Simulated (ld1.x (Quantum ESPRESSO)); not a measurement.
**Pseudopotential generation for Nd: PAW, LDA (PW92)**

Aim: build the potential from the settings below, then test how well it stands in for the atom: other configurations, scattering, ghost states and the plane-wave cutoff that it needs.

Method: ld1.x (Quantum ESPRESSO) 7.5, LDA (PW92), scalar-relativistic.

**1. Settings**

Typed settings, in words:

* element: neodymium (Nd, Z = 60)
* type: PAW
* frozen core: [Kr] 4d10
* valence charge: 14
* reference configuration: 4f4 5s2 5p6 5d1 6s1 6p0
* partial waves: 5s (bound): rcut 2.15, rcutus 2.50 bohr; 6s (bound): rcut 2.15, rcutus 2.50 bohr; 5p (bound): rcut 2.70, rcutus 3.15 bohr; 6p (bound, empty): rcut 2.70, rcutus 3.15 bohr; 5d (bound): rcut 3.30, rcutus 3.65 bohr; 5d channel at 3.8 Ry: rcut 3.30, rcutus 3.65 bohr; 4f (bound): rcut 1.00, rcutus 1.40 bohr; 4f channel at 0.25 Ry: rcut 1.00, rcutus 1.40 bohr
* local potential: all-electron potential smoothed inside 3.60 bohr (lloc = -2)
* core correction: Bessel-smoothed model core inside 0.65 bohr
* augmentation charge: PSQ, inside the norm-conserving radii

The nodes and maxima of the atom's own shells, from an earlier all-electron run, set the scale for the radii.

All-electron outer shells of the reference configuration (LDA (PW92), scalar-relativistic, ld1.x):

```csv
shell,level (eV),outermost node (bohr),outermost maximum (bohr)
4p,-224.41,0.32,0.59
4d,-115.50,0.29,0.62
5s,-39.40,0.72,1.32
5p,-21.05,0.77,1.50
6s,-3.25,1.78,3.78
5d,-1.41,0.88,2.32
6p,-1.10,2.15,5.30
4f,-0.86,–,0.67
```

**2. The generation run**

Nd.in reads:

```
 &input
   title='Nd', zed=60., rel=1, dft='PW', iswitch=3,
   config='[Xe] 4f4 5d1 6s1 6p0',
   nld=4, rlderiv=3.95, eminld=-5.0, emaxld=5.0, deld=0.02
 /
 &inputp
   pseudotype=3, lpaw=.true., tm=.true., lloc=-2, rcloc=3.60,
   nlcc=.true., new_core_ps=.true., rcore=0.65,
   which_augfun='PSQ', rmatch_augfun_nc=.true.,
   file_pseudopw='Nd.UPF', file_wfcaegen='ae.wfc', file_wfcncgen='nc.wfc', file_beta='beta', file_chi='chi', file_wfcusgen='us.wfc'
 /
8
5S  1  0   2.00   0.00  2.15  2.50  0.0
6S  2  0   1.00   0.00  2.15  2.50  0.0
5P  2  1   6.00   0.00  2.70  3.15  0.0
6P  3  1   0.00   0.00  2.70  3.15  0.0
5D  3  2   1.00   0.00  3.30  3.65  0.0
5D  3  2   0.00   3.80  3.30  3.65  0.0
4F  4  3   4.00   0.00  1.00  1.40  0.0
4F  4  3   0.00   0.25  1.00  1.40  0.0
 &test
   configts(1)='4f4 5s2 5p6 5d1 6s1 6p0'
 /
```

Run with:

```console
$ ld1.x < Nd.in > Nd.out
```

Output in Nd.out (without the banner and most projector matrices):

```text
     Program LD1 v.7.5
     --------------------------- All-electron run ----------------------------

     Nd
     scalar relativistic calculation

     atomic number is 60.00
     dft =PW   lsd =0 sic =0 latt =0  beta=0.20 tr2=1.0E-14
     Exchange-correlation= PW
                           (   1   4   0   0   0   0   0)
     mesh =1257 r(mesh) = 100.04854 a.u. xmin = -7.00 dx = 0.01250
     1 Ry =  13.60569312 eV, c = 137.03599908

     n l     nl                  e(Ry)          e(Ha)          e(eV)
     1 0     1S 1( 2.00)     -3186.8578     -1593.4289    -43359.4098
     2 0     2S 1( 2.00)      -515.4642      -257.7321     -7013.2482
     2 1     2P 1( 6.00)      -461.0019      -230.5009     -6272.2498
     3 0     3S 1( 2.00)      -111.7353       -55.8677     -1520.2366
     3 1     3P 1( 6.00)       -94.5587       -47.2793     -1286.5362
     4 0     4S 1( 2.00)       -22.1245       -11.0622      -301.0189
     4 1     4P 1( 6.00)       -16.4940        -8.2470      -224.4118
     3 2     3D 1(10.00)       -70.6705       -35.3353      -961.5217
     5 0     5S 1( 2.00)        -2.8955        -1.4478       -39.3955
     5 1     5P 1( 6.00)        -1.5469        -0.7734       -21.0464
     4 2     4D 1(10.00)        -8.4890        -4.2445      -115.4988
     4 3     4F 1( 4.00)        -0.0632        -0.0316        -0.8592
     5 2     5D 1( 1.00)        -0.1037        -0.0518        -1.4107
     6 0     6S 1( 1.00)        -0.2386        -0.1193        -3.2465
     6 1     6P 1( 0.00)        -0.0807        -0.0404        -1.0980

     final scf error:  4.7E-15 reached in  32 iterations

     Etot =  -19234.068266 Ry,   -9617.034133 Ha, -261692.830331 eV

     Ekin =   20467.176547 Ry,   10233.588274 Ha,  278470.123193 eV
     Encl =  -46733.507206 Ry,  -23366.753603 Ha, -635841.757606 eV
     Eh   =    7462.778508 Ry,    3731.389254 Ha,  101536.274219 eV
     Exc  =    -430.516114 Ry,    -215.258057 Ha,   -5857.470137 eV

     normalization and overlap integrals

     s(1S/1S) =  1.000000  <r> =   0.0236  <r2> =    0.0008  r(max) =   0.0151
     s(2S/2S) =  1.000000  <r> =   0.1010  <r2> =    0.0120  r(max) =   0.0857
     s(2P/2P) =  1.000000  <r> =   0.0888  <r2> =    0.0096  r(max) =   0.0693
     s(3S/3S) =  1.000000  <r> =   0.2667  <r2> =    0.0812  r(max) =   0.2449
     s(3P/3P) =  1.000000  <r> =   0.2647  <r2> =    0.0812  r(max) =   0.2389
     s(4S/4S) =  1.000000  <r> =   0.6076  <r2> =    0.4167  r(max) =   0.5659
     s(4P/4P) =  1.000000  <r> =   0.6434  <r2> =    0.4710  r(max) =   0.5875
     s(3D/3D) =  1.000000  <r> =   0.2418  <r2> =    0.0689  r(max) =   0.1956
     s(5S/5S) =  1.000000  <r> =   1.4733  <r2> =    2.4456  r(max) =   1.3240
     s(5P/5P) =  1.000000  <r> =   1.7391  <r2> =    3.4478  r(max) =   1.5003
     s(4D/4D) =  1.000000  <r> =   0.7073  <r2> =    0.5808  r(max) =   0.6176
     s(4F/4F) =  1.000005  <r> =   1.1541  <r2> =    1.9999  r(max) =   0.6657
     s(5D/5D) =  1.000000  <r> =   3.6152  <r2> =   16.6126  r(max) =   2.3237
     s(6S/6S) =  1.000000  <r> =   4.5352  <r2> =   23.4440  r(max) =   3.7835
     s(6P/6P) =  1.000000  <r> =   6.4466  <r2> =   47.8520  r(max) =   5.3024

     ------------------------ End of All-electron run ------------------------

     --------------------- Generating PAW atomic setup --------------------

      Generating local potential from pseudized AE potential:
      Matching radius rcloc =   3.6000
      Enforcing V''(0)=0 (lloc=-2)

      Local pseudo, rcloc= 3.599 Estimated cut-off energy=     2.51 Ry

      Computing core charge for nlcc:

       r > 0.66 : true rho core
      Core charge pseudized with two Bessel functions
      Integrated core pseudo-charge :  23.26
      Wfc-us  5S rcutus= 2.474  Estimated cut-off energy=     9.11 Ry
      Wfc-us  6S rcutus= 2.474  Estimated cut-off energy=    18.44 Ry
      Wfc-us  5P rcutus= 3.176  Estimated cut-off energy=     8.66 Ry
      Wfc-us  6P rcutus= 3.176  Estimated cut-off energy=    16.25 Ry
      Wfc-us  5D rcutus= 3.690  Estimated cut-off energy=     8.38 Ry
      Wfc-us  5D rcutus= 3.690  Estimated cut-off energy=    12.85 Ry
      Wfc-us  4F rcutus= 1.392  Estimated cut-off energy=    81.23 Ry
      Wfc-us  4F rcutus= 1.392  Estimated cut-off energy=    83.67 Ry

     Required augmentation: PSQ   radius:    3.650000

     Q pseudized with Bessel functions
     Expected ecutrho=     565.4282 due to l1=  2   l2=  3

     Estimated PAW energy = -523.006420 Ryd

     The PAW screened D coefficients
    -2.63591    -0.59933     0.00000     0.00000     0.00000     0.00000
     0.00000     0.00000
    -0.59933    -0.47173     0.00000     0.00000     0.00000     0.00000
     0.00000     0.00000
     0.00000     0.00000    -1.71847    -0.43832     0.00000     0.00000
     0.00000     0.00000
     0.00000     0.00000    -0.43832    -0.65578     0.00000     0.00000
     0.00000     0.00000
     0.00000     0.00000     0.00000     0.00000    -0.27980     0.12587
     0.00000     0.00000
     0.00000     0.00000     0.00000     0.00000     0.12587     0.48229
     0.00000     0.00000
     0.00000     0.00000     0.00000     0.00000     0.00000     0.00000
    -5.78468    -3.14627
     0.00000     0.00000     0.00000     0.00000     0.00000     0.00000
    -3.14627    -1.75706

     The PAW descreened D coefficients (US)
    -2.88019    -0.95928     0.00000     0.00000     0.00000     0.00000
     0.00000     0.00000
    -0.95928    -0.95785     0.00000     0.00000     0.00000     0.00000
     0.00000     0.00000
     0.00000     0.00000    -0.74415    -0.60908     0.00000     0.00000
     0.00000     0.00000
     0.00000     0.00000    -0.60908    -1.17181     0.00000     0.00000
     0.00000     0.00000
     0.00000     0.00000     0.00000     0.00000     0.14709     0.49930
     0.00000     0.00000
     0.00000     0.00000     0.00000     0.00000     0.49930     0.57875
     0.00000     0.00000
     0.00000     0.00000     0.00000     0.00000     0.00000     0.00000
    -4.85032    -2.59096
     0.00000     0.00000     0.00000     0.00000     0.00000     0.00000
    -2.59096    -1.42596

     ------------------- End of pseudopotential generation -------------------

     [... the all-electron block is printed once more ...]


     Computing logarithmic derivative in   3.95280
     Computing logarithmic derivative in   3.95280
     Computing the partial wave expansion
     R is outside the sphere for l=    0 j= 0.00
     R is outside the sphere for l=    0 j= 0.00
     R is outside the sphere for l=    1 j= 0.00
     R is outside the sphere for l=    1 j= 0.00
     R is outside the sphere for l=    2 j= 0.00
     R is outside the sphere for l=    2 j= 0.00
     R is outside the sphere for l=    3 j= 0.00
     R is outside the sphere for l=    3 j= 0.00

     ---------------------- Testing the pseudopotential ----------------------

     Nd
     scalar relativistic calculation

     atomic number is 60.00   valence charge is 14.00
     dft = SLA  PW   NOGX NOGC   lsd =0 sic =0 latt =0  beta=0.20 tr2=1.0E-14
     mesh =1257 r(mesh) = 100.04854 xmin = -7.00 dx = 0.01250

     n l     nl             e AE (Ry)        e PS (Ry)    De AE-PS (Ry)
     4 3     4F   1( 4.00)       -0.06315       -0.06342        0.00027
     1 0     5S   1( 2.00)       -2.89552       -2.89574        0.00022
     2 1     5P   1( 6.00)       -1.54688       -1.54708        0.00020
     3 2     5D   1( 1.00)       -0.10369       -0.10381        0.00012
     2 0     6S   1( 1.00)       -0.23862       -0.23871        0.00009
     3 1     6P   1( 0.00)       -0.08070       -0.08078        0.00008

     eps = 5.9E-15  iter = 12

     Etot =  -19234.068266 Ry,   -9617.034133 Ha, -261692.830331 eV
     Etotps =  -523.006420 Ry,    -261.503210 Ha,   -7115.864846 eV

     Ekin =     222.342164 Ry,     111.171082 Ha,    3025.119252 eV
     Encl =    -417.384386 Ry,    -208.692193 Ha,   -5678.803865 eV
     Ehrt =     102.551448 Ry,      51.275724 Ha,    1395.283528 eV
     Ecxc =    -430.515646 Ry,    -215.257823 Ha,   -5857.463761 eV
     (Ecc =     -70.997849 Ry,     -35.498924 Ha,    -965.974945 eV)

     ---------------------- End of pseudopotential test ----------------------
```

Wall time 5.7 s (1 thread of Neoverse-V1, shared host). This counts the later configuration tests of the new file too.

All-electron and pseudo partial waves u(r) = r·R(r), from the program's wave files:

| r (bohr) | 6p AE | 6p PS | 5d AE | 5d PS |
| --- | --- | --- | --- | --- |
| 0.182 | 0.0661 | 0.0265 | 0.1293 | 0.0007 |
| 0.365 | -0.0514 | 0.1008 | -0.1170 | 0.0057 |
| 0.548 | -0.0943 | 0.2072 | -0.2169 | 0.0186 |
| 0.730 | -0.0150 | 0.3226 | -0.1279 | 0.0418 |
| 0.912 | 0.0813 | 0.4241 | 0.0266 | 0.0764 |
| 1.095 | 0.1463 | 0.4917 | 0.1784 | 0.1222 |
| 1.277 | 0.1717 | 0.5123 | 0.3015 | 0.1768 |
| 1.460 | 0.1648 | 0.4832 | 0.3936 | 0.2373 |
| 1.642 | 0.1356 | 0.4111 | 0.4572 | 0.2991 |
| 1.825 | 0.0925 | 0.3090 | 0.4986 | 0.3584 |
| 2.007 | 0.0426 | 0.1947 | 0.5228 | 0.4108 |
| 2.190 | -0.0101 | 0.0825 | 0.5343 | 0.4536 |
| 2.372 | -0.0622 | -0.0151 | 0.5367 | 0.4843 |
| 2.555 | -0.1124 | -0.0940 | 0.5325 | 0.5028 |
| 2.738 | -0.1593 | -0.1547 | 0.5237 | 0.5097 |
| 2.920 | -0.2020 | -0.2016 | 0.5118 | 0.5069 |
| 3.102 | -0.2407 | -0.2407 | 0.4978 | 0.4970 |
| 3.285 | -0.2754 | -0.2754 | 0.4825 | 0.4827 |
| 3.468 | -0.3061 | -0.3061 | 0.4663 | 0.4665 |
| 3.650 | -0.3327 | -0.3327 | 0.4498 | 0.4498 |
| 3.832 | -0.3556 | -0.3556 | 0.4332 | 0.4332 |
| 4.015 | -0.3751 | -0.3751 | 0.4164 | 0.4164 |
| 4.198 | -0.3913 | -0.3913 | 0.3997 | 0.3997 |
| 4.380 | -0.4045 | -0.4045 | 0.3834 | 0.3834 |
| 4.562 | -0.4148 | -0.4148 | 0.3673 | 0.3673 |
| 4.745 | -0.4225 | -0.4225 | 0.3515 | 0.3515 |

(Continued in part 2 of 2.)
